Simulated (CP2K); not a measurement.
# GFN2-xTB run of HOI (hypoiodous acid)

What is the vertical ionisation energy of HOI (hypoiodous acid) at GFN2-xTB? 

The calculation is run with CP2K 2026.2.

6 further runs of the same task are left out: 4 that didn't finish, 2 set aside as unsound or not needed.

## (1) The system as given

HOI: 3 atoms, total charge 0, spin state singlet. As SMILES, `OI`. Geometry: relaxed at PBE0-D4/def2-TZVP.

Bond lengths: O1–I2 1.974 Å, O1–H3 0.964 Å. Angles: I2–O1–H3 105.3°.

## (2) The energy at GFN2-xTB

molecule.xyz reads:

```xyz
3

O     -0.376230    -0.467640    -0.253400
I      1.247110     0.130190     0.697040
H     -0.870890     0.337450    -0.443630
```

calc.inp reads:

```
&FORCE_EVAL
    METHOD QS
    &DFT
        &QS
            METHOD XTB
            EPS_DEFAULT 1.0E-10
            &XTB
                GFN_TYPE TBLITE
                &TBLITE
                    METHOD GFN2
                &END TBLITE
                CHECK_ATOMIC_CHARGES F
            &END XTB
        &END QS
        # no periodic images
        &POISSON
            PERIODIC NONE
            POISSON_SOLVER ANALYTIC
        &END POISSON
        # SCF settings
        &SCF
            SCF_GUESS ATOMIC
            EPS_SCF 1.0E-07
            MAX_SCF 150
            ADDED_MOS 4
            &DIAGONALIZATION
                ALGORITHM STANDARD
            &END DIAGONALIZATION
            &MIXING
                METHOD DIRECT_P_MIXING
                ALPHA 0.4
            &END MIXING
        &END SCF
        &PRINT
            &MOMENTS
                PERIODIC F
                REFERENCE COM
                MAX_MOMENT 1
            &END MOMENTS
            &MO ON
                ENERGIES T
                OCCUPATION_NUMBERS T
                NDIGITS 6
                &EACH
                    QS_SCF 0
                &END EACH
                ADD_LAST NUMERIC
            &END MO
            &HIRSHFELD OFF
            &END HIRSHFELD
        &END PRINT
    &END DFT
    &SUBSYS
        # vacuum box
        &CELL
            ABC 18.1 16.8 17.1
            PERIODIC NONE
        &END CELL
        &TOPOLOGY
            COORD_FILE_NAME molecule.xyz
            COORD_FILE_FORMAT XYZ
            &CENTER_COORDINATES
            &END CENTER_COORDINATES
        &END TOPOLOGY
    &END SUBSYS
&END FORCE_EVAL

&GLOBAL
    PROJECT calc
    RUN_TYPE ENERGY
    PRINT_LEVEL MEDIUM
&END GLOBAL
```

Started as:

```
$ OMP_NUM_THREADS=1 cp2k.psmp calc.inp > calc.out
```

What it wrote:

```text
CP2K| version string:                                       CP2K version 2026.2
[...]
 GLOBAL| Method name                                                        CP2K
[...]
 GLOBAL| Run type                                                         ENERGY
[...]
                             - Atoms:                                          3
[...]
                             - Spherical basis functions:                     14
[...]
 Number of electrons:                                                         14
[...]
  *** SCF run converged in    15 steps ***
[...]
  Fermi energy:                                                -0.32760317838569
[...]
 TB_DIPOLE| Moment [Debye]         -0.25822846       1.40802130       0.00012769
 TB_DIPOLE| Derivative [a.u.]       0.00000000       0.00000000       0.00000000
[...]
 ENERGY| Total FORCE_EVAL ( QS ) energy [hartree]             -8.349325990502290
[...]
```

It took 0.22 s on 1 thread of Arm Neoverse V2, shared host.

## (3) The doublet cation, same level

molecule.xyz is that of step 2.

mol.inp reads:

```
&GLOBAL
  PROJECT_NAME mol
  RUN_TYPE ENERGY
  PRINT_LEVEL MEDIUM
&END GLOBAL
&FORCE_EVAL
  METHOD Quickstep
  &DFT
    CHARGE 1
    MULTIPLICITY 2
    SPIN_POLARIZED T
    &QS
      METHOD XTB
      EPS_DEFAULT 1.0E-10
      &XTB
        GFN_TYPE TBLITE
        &TBLITE
          METHOD GFN2
        &END TBLITE
        CHECK_ATOMIC_CHARGES F
      &END XTB
    &END QS
    &POISSON
      PERIODIC NONE
      POISSON_SOLVER ANALYTIC
    &END POISSON
    &SCF
      SCF_GUESS ATOMIC
      EPS_SCF 1.0E-07
      MAX_SCF 150
      ADDED_MOS 4
      &DIAGONALIZATION
        ALGORITHM STANDARD
      &END DIAGONALIZATION
      &MIXING
        METHOD DIRECT_P_MIXING
        ALPHA 0.4
      &END MIXING
      &SMEAR ON
        METHOD FERMI_DIRAC
        ELECTRONIC_TEMPERATURE [K] 300
        FIXED_MAGNETIC_MOMENT 1.0
      &END SMEAR
    &END SCF
    &PRINT
      &MOMENTS
        PERIODIC F
        REFERENCE COM
        MAX_MOMENT 1
      &END MOMENTS
      &MO ON
        ENERGIES T
        OCCUPATION_NUMBERS T
        NDIGITS 6
        &EACH
          QS_SCF 0
        &END EACH
        ADD_LAST NUMERIC
      &END MO
      &HIRSHFELD OFF
      &END HIRSHFELD
    &END PRINT
  &END DFT
  &SUBSYS
    ! vacuum box
    &CELL
      ABC 18.1 16.8 17.1
      PERIODIC NONE
    &END CELL
    &TOPOLOGY
      COORD_FILE_NAME molecule.xyz
      COORD_FILE_FORMAT XYZ
      &CENTER_COORDINATES
      &END CENTER_COORDINATES
    &END TOPOLOGY
  &END SUBSYS
&END FORCE_EVAL
```

Started as:

```
$ OMP_NUM_THREADS=1 cp2k.psmp -i mol.inp > mol.out 2>&1
```

What it wrote:

```text
CP2K| version string:                                       CP2K version 2026.2
[...]
 GLOBAL| Method name                                                        CP2K
[...]
 GLOBAL| Run type                                                         ENERGY
[...]
                             - Atoms:                                          3
[...]
                             - Spherical basis functions:                     14
[...]
 Number of electrons:                                                          7
[...]
  *** SCF run converged in    20 steps ***
[...]
  Fermi energy:                                                -0.70083415944668
[...]
 TB_DIPOLE| Moment [Debye]         -2.95310485       1.01545716      -1.51729091
 TB_DIPOLE| Derivative [a.u.]       0.00000000       0.00000000       0.00000000
[...]
 ENERGY| Total FORCE_EVAL ( QS ) energy [hartree]             -7.772484160976410
[...]
```

Run time: 0.24 s. Hardware: 1 thread of Arm Neoverse V2, shared host.

## (4) What came out

At GFN2-xTB:

| quantity | value |
| --- | --- |
| singlet HOI: total energy | -8.34933 Eh |
| singlet HOI: dipole moment (from atomic charges alone) | 1.43 D |
| singlet HOI: HOMO energy | -11.27 eV |
| singlet HOI: LUMO energy | -8.00 eV |
| singlet HOI: HOMO–LUMO gap | 3.27 eV |
| singlet HOI: dispersion energy | -2.15 kJ/mol |
| doublet cation: total energy | -7.77248 Eh |
| doublet cation: HOMO energy (highest over α and β) | -20.35 eV |
| doublet cation: LUMO energy (lowest over α and β) | -20.20 eV |
| doublet cation: dispersion energy | -1.72 kJ/mol |
| vertical ionisation energy (to the doublet cation) | 15.697 eV |

Removing an electron at fixed nuclei costs 15.70 eV (362 kcal/mol). No empirical shift is applied, and without it xTB methods put this difference several eV too high. The dipole (singlet HOI) comes from point charges on the atoms alone, without atomic dipoles, so it is partial.
